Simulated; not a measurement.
Write a Python script for the program through its Python package that makes a ladder of methods at one geometry of C₂H₇NOSi, SMILES C=NC(O)[SiH3]. Use (for the species named): Hartree-Fock, cc-pVDZ basis, multiplicity 1. The script varies functional: hf, cam_b3lyp, b3lyp, pbe.

```xyz
12

C    -0.0523    1.8974    0.9213
N     0.4385    1.0344    0.1729
C    -0.3887   -0.1925    0.0860
O    -1.4934   -0.0001   -0.6376
Si    0.7966   -1.5989   -0.5689
H    -1.0678    1.8292    1.4259
H     0.4306    2.9143    1.0488
H    -0.6037   -0.4999    1.1022
H    -1.2907    0.4956   -1.3881
H     0.0801   -2.8959   -0.5161
H     1.2023   -1.3121   -1.9337
H     2.0255   -1.7265    0.3212
```

`c2h7nosi_methods.py`:
```python
'''One geometry of C2H7NOSi, method by method.'''

from pathlib import Path
import argparse

import dft as az
import numpy as np

parser = argparse.ArgumentParser(description='One geometry of C2H7NOSi, method by method.')
parser.add_argument('--basis', required=True, help='Gaussian basis set')
args = parser.parse_args()

mol = (
    az.Crystal.molecule()
    .atom('C', [-0.0523, 1.8974, 0.9213])
    .atom('N', [0.4385, 1.0344, 0.1729])
    .atom('C', [-0.3887, -0.1925, 0.086])
    .atom('O', [-1.4934, -0.0001, -0.6376])
    .atom('Si', [0.7966, -1.5989, -0.5689])
    .atom('H', [-1.0678, 1.8292, 1.4259])
    .atom('H', [0.4306, 2.9143, 1.0488])
    .atom('H', [-0.6037, -0.4999, 1.1022])
    .atom('H', [-1.2907, 0.4956, -1.3881])
    .atom('H', [0.0801, -2.8959, -0.5161])
    .atom('H', [1.2023, -1.3121, -1.9337])
    .atom('H', [2.0255, -1.7265, 0.3212])
)

calc = mol.calculation().basis(gaussian=args.basis)

print('functional    E (Ha)        dipole (D)   HOMO (eV)  LUMO (eV)')
for name in ['hf', 'cam_b3lyp', 'b3lyp', 'pbe']:
    summary = calc.functional(name).forces().orbitals().run(runs_dir='runs').report
    lines = Path(summary['orbitals_path']).read_text().splitlines()
    field_of = lambda key: [line.split('=')[1].strip() for line in lines if line.startswith(key)]
    orbitals = [(27.211386 * float(e), s, float(n)) for e, s, n in zip(field_of('Ene='), field_of('Spin='), field_of('Occup='))]
    homo = max(e for e, _, n in orbitals if n > 0.5)
    lumo = min(e for e, _, n in orbitals if n < 0.5)
    dipole = 4.803205 * np.linalg.norm(summary['charge_distribution']['dipole_moment_e_ang'])
    print(f'{name:10s} {summary["free_energy_ev"] / 27.211386246:14.6f} {dipole:9.3f} {homo:11.3f} {lumo:10.3f}')
```

`python c2h7nosi_methods.py --basis cc-pVDZ` gives:
```text
functional    E (Ha)        dipole (D)   HOMO (eV)  LUMO (eV)
hf            -498.002856     1.714     -10.388      3.704
cam_b3lyp     -499.732497     1.589      -8.307      0.757
b3lyp         -499.848968     1.603      -6.706     -0.760
pbe           -499.419804     1.653      -5.524     -1.680
```

Total energies depend on the basis set; only differences at equal settings carry meaning. The geometry is a force-field or estimated start, not a minimum of this method, and the basis set is short of its limit. A lower total doesn't mark the better method: functionals have no common bound, and MP2 and coupled cluster aren't variational. b3lyp holds the VWN-RPA fit, as in Gaussian; the form of ORCA and Turbomole is b3lyp5. Levels such as HOMO and LUMO are orbital energies: with these approximate functionals they aren't the ionisation energy and electron affinity, and their gap isn't the fundamental gap. Hardware and time: 21 s on 1 thread of Arm Neoverse V1, on a shared host, peak memory 0.32 GiB.
